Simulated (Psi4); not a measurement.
**MP2/def2-SVP (density fitting with cc-pvtz-jkfit, density fitting for correlation, sweep point 4) run of BSiH3OF2 (SMILES FB(F)O[SiH3])**

Aim: the vertical electron affinity of BSiH3OF2 at MP2/def2-SVP (density fitting with cc-pvtz-jkfit, density fitting for correlation, sweep point 4), from 2 runs. Input form: a Python script.

The results are computed with Psi4 1.11.

2 further runs of the same task are left out: 2 set aside as unsound or not needed. Runs told in other sessions of the task aren't counted.

## (1) The molecule

The species is BSiH3OF2 (8 atoms), meant as a singlet with charge 0. As SMILES, `FB(F)O[SiH3]`. The shape is that of a PBE0-D4/def2-TZVP optimisation.

Bond lengths: F1–B2 1.319 Å, B2–F3 1.328 Å, B2–O4 1.339 Å, O4–Si5 1.661 Å, Si5–H6 1.483 Å, Si5–H7 1.479 Å, Si5–H8 1.483 Å. Angles: F1–B2–F3 117.6°, F1–B2–O4 120.5°, F3–B2–O4 121.9°, B2–O4–Si5 133.7°, O4–Si5–H6 109.6°, O4–Si5–H7 106.3°, O4–Si5–H8 109.6°, H6–Si5–H7 110.5°, H6–Si5–H8 110.2°, H7–Si5–H8 110.5°.

## (2) The energy at MP2/def2-SVP (density fitting with cc-pvtz-jkfit, density fitting for correlation, sweep point 4)

File run.py:

```python
import psi4

psi4.set_memory(1600000000)
psi4.set_num_threads(1)
psi4.core.set_output_file('output.dat', False)

molecule = psi4.geometry("""
0 1
F      1.644600    -1.936200     1.091800
B      0.585700    -1.261700     0.687700
F     -0.607700    -1.793900     0.922400
O      0.726600    -0.084400     0.064800
Si    -0.345100     1.014900    -0.568200
H     -1.234600     1.517600     0.506100
H      0.469500     2.116500    -1.124900
H     -1.146900     0.370000    -1.635500
symmetry c1
""")

psi4.set_options({
    'basis': 'def2-SVP',
    'reference': 'rhf',
    'puream': True,
    'scf_type': 'df',
    'num_frozen_docc': 9,
    'df_basis_scf': 'cc-pvtz-jkfit',
})

e, wfn = psi4.energy('mp2', molecule=molecule, return_wfn=True)
print(f'total energy {e:.8f} hartree = {e * 27.211386:.5f} eV')
```

Command:

```sh
python run.py
```

output.dat:

```text
[...]
  Running in c1 symmetry.
[...]
  Nuclear repulsion =  220.428958488731269
[...]
  Multiplicity = 1
[...]
  Nalpha       = 24
  Nbeta        = 24
[...]
    Number of basis functions: 89
[...]
   @DF-RHF iter   1:  -588.89540427672750   -1.08484e+00   5.78220e-03 DIIS/ADIIS
[...]
   @DF-RHF iter  11:  -589.00208703922567   -1.02318e-12   4.71341e-09 DIIS
[...]
    Orbital Energies [Eh]
    ---------------------
    Doubly Occupied:
       1A    -68.806461     2A    -26.310363     3A    -26.303081
       4A    -20.584560     5A     -7.758065     6A     -6.173028
       7A     -4.284652     8A     -4.283059     9A     -4.283046
      10A     -1.623350    11A     -1.589809    12A     -1.372113
      13A     -0.837655    14A     -0.802264    15A     -0.773573
      16A     -0.725833    17A     -0.707895    18A     -0.663878
      19A     -0.656165    20A     -0.641741    21A     -0.594269
      22A     -0.583375    23A     -0.489838    24A     -0.486159
[...]
  @DF-RHF Final Energy:  -589.00208703922567
   => Energetics <=
    Nuclear Repulsion Energy =            220.4289584887312685
    One-Electron Energy =               -1256.1936278460771064
    Two-Electron Energy =                 446.7625823181202236
    Total Energy =                       -589.0020870392256711
[...]
 Multipole Moments:
 ------------------------------------------------------------------------------------
     Multipole            Electronic (a.u.)      Nuclear  (a.u.)        Total (a.u.)
 ------------------------------------------------------------------------------------
 L = 1.  Multiply by 2.5417464519 to convert [e a0] to [Debye]
 Dipole X            :          2.9728119           -3.3328259           -0.3600140
 Dipole Y            :         -7.8841958            8.4967204            0.6125246
 Dipole Z            :          4.3382631           -4.6809431           -0.3426800
 Magnitude           :                                                    0.7888131
[...]
```

On the terminal:

```text
total energy -589.72547429 hartree = -16047.24751 eV
```

Run time: 3 s. Hardware: 1 thread of AMD EPYC 7B13 (Zen 3), shared host; peak memory 0.22 GiB.

## (3) The doublet anion, same level

File bf2h3osi.py:

```python
import psi4

psi4.set_memory(1600000000)
psi4.set_num_threads(1)
psi4.set_output_file('run.log', False)

mol = psi4.geometry("""
-1 2
F      1.644600    -1.936200     1.091800
B      0.585700    -1.261700     0.687700
F     -0.607700    -1.793900     0.922400
O      0.726600    -0.084400     0.064800
Si    -0.345100     1.014900    -0.568200
H     -1.234600     1.517600     0.506100
H      0.469500     2.116500    -1.124900
H     -1.146900     0.370000    -1.635500
symmetry c1
""")

options = {'basis': 'def2-SVP', 'reference': 'uhf', 'puream': True, 'scf_type': 'df', 'num_frozen_docc': 9, 'df_basis_scf': 'cc-pvtz-jkfit', 'maxiter': 100}
psi4.set_options(options)

e, wfn = psi4.energy('mp2', molecule=mol, return_wfn=True)
print(f'mp2 energy: {e:.10f} Eh')
for k, v in sorted(psi4.core.scalar_variables().items()):
    print(f'{k:45s} {v:18.10f}')
```

Command:

```sh
python bf2h3osi.py
```

run.log:

```text
[...]
  Running in c1 symmetry.
[...]
  Nuclear repulsion =  220.428958488731269
[...]
  Multiplicity = 2
[...]
  Nalpha       = 25
  Nbeta        = 24
[...]
    Number of basis functions: 89
[...]
   @DF-UHF iter   1:  -588.73832032716143   -9.27754e-01   6.44426e-03 ADIIS/DIIS
[...]
   @DF-UHF iter  18:  -588.88060813825132   -3.63798e-12   6.12772e-09 DIIS
[...]
   @S^2 Observed:                7.569167185E-01
[...]
    Orbital Energies [Eh]
    ---------------------
    Alpha Occupied:
       1A    -68.555702     2A    -26.147452     3A    -26.139009
       4A    -20.364046     5A     -7.572406     6A     -5.918299
       7A     -4.032458     8A     -4.029178     9A     -4.029156
      10A     -1.462020    11A     -1.427620    12A     -1.162141
      13A     -0.661838    14A     -0.618969    15A     -0.600294
      16A     -0.562540    17A     -0.523190    18A     -0.504326
      19A     -0.494185    20A     -0.431016    21A     -0.376824
      22A     -0.372977    23A     -0.253386    24A     -0.248090
      25A      0.103618
    Alpha Virtual:
[...]
  @DF-UHF Final Energy:  -588.88060813825132
   => Energetics <=
    Nuclear Repulsion Energy =            220.4289584887312685
    One-Electron Energy =               -1265.8536284295855694
    Two-Electron Energy =                 456.5440618026029824
    Total Energy =                       -588.8806081382513185
  UHF NO Occupations:
  HONO-2 :   23  A 1.9994852
  HONO-1 :   24  A 1.9976520
  HONO-0 :   25  A 1.0000000
  LUNO+0 :   26  A 0.0023480
  LUNO+1 :   27  A 0.0005148
[...]
 Multipole Moments:
 ------------------------------------------------------------------------------------
     Multipole            Electronic (a.u.)      Nuclear  (a.u.)        Total (a.u.)
 ------------------------------------------------------------------------------------
 L = 1.  Multiply by 2.5417464519 to convert [e a0] to [Debye]
 Dipole X            :          4.1827044           -3.3328259            0.8498785
 Dipole Y            :        -10.5953127            8.4967204           -2.0985922
 Dipole Z            :          5.8382580           -4.6809431            1.1573149
 Magnitude           :                                                    2.5427860
[...]
```

The script printed:

```text
mp2 energy: -589.6206530032 Eh
CURRENT CORRELATION ENERGY                         -0.7400448650
CURRENT ENERGY                                   -589.6206530032
CURRENT REFERENCE ENERGY                         -588.8806081383
CUSTOM SCS-MP2 CORRELATION ENERGY                  -0.7182655942
CUSTOM SCS-MP2 TOTAL ENERGY                      -589.5988737324
DD SOLVATION ENERGY                                 0.0000000000
HF KINETIC ENERGY                                 588.5777971842
HF POTENTIAL ENERGY                             -1177.4584053225
HF TOTAL ENERGY                                  -588.8806081383
HF VIRIAL RATIO                                     2.0005144791
MP2 CORRELATION ENERGY                             -0.7400448650
MP2 DOUBLES ENERGY                                 -0.7400448650
MP2 OPPOSITE-SPIN CORRELATION ENERGY               -0.5441353529
MP2 SAME-SPIN CORRELATION ENERGY                   -0.1959095121
MP2 SINGLES ENERGY                                 -0.0000000000
MP2 TOTAL ENERGY                                 -589.6206530032
NUCLEAR REPULSION ENERGY                          220.4289584887
ONE-ELECTRON ENERGY                             -1265.8536284296
PCM POLARIZATION ENERGY                             0.0000000000
PE ENERGY                                           0.0000000000
SCF ITERATION ENERGY                             -588.8806081383
SCF ITERATIONS                                     18.0000000000
SCF TOTAL ENERGY                                 -588.8806081383
SCS-MP2 CORRELATION ENERGY                         -0.7182655942
SCS-MP2 TOTAL ENERGY                             -589.5988737324
TWO-ELECTRON ENERGY                               456.5440618026
```

Wall time 3.9 s (1 thread of AMD EPYC 7B13 (Zen 3), shared host); peak memory 0.22 GiB.

## (4) Summary of results

Level: MP2/def2-SVP (density fitting with cc-pvtz-jkfit, density fitting for correlation, sweep point 4), 9 core orbitals frozen.

| quantity | value |
| --- | --- |
| singlet BSiH3OF2: total energy | -589.72547 Eh |
| singlet BSiH3OF2: HOMO energy (Hartree–Fock orbitals) | -13.23 eV |
| singlet BSiH3OF2: LUMO energy (Hartree–Fock orbitals) | 3.73 eV |
| singlet BSiH3OF2: HOMO–LUMO gap (Hartree–Fock orbitals) | 16.96 eV |
| singlet BSiH3OF2: correlation energy (9 core orbitals frozen) | -723.4 mEh |
| doublet anion: total energy | -589.62065 Eh |
| doublet anion: HOMO energy (Hartree–Fock orbitals) (highest over α and β) | 2.82 eV |
| doublet anion: LUMO energy (Hartree–Fock orbitals) (lowest over α and β) | 9.52 eV |
| doublet anion: correlation energy (9 core orbitals frozen) | -740.0 mEh |
| doublet anion: ⟨S²⟩ of the reference determinant | 0.757 |
| vertical electron affinity (to the doublet anion) | -2.852 eV |

In words: The anion lies 2.85 eV (275 kJ/mol) above the neutral: the electron isn't bound at this level, and such a value depends on the basis. Without diffuse functions anions come out too high. The HOMO (doublet anion) lies at positive energy, 2.82 eV: the electron is unbound at this level or held by a compact basis; values depend on the basis.
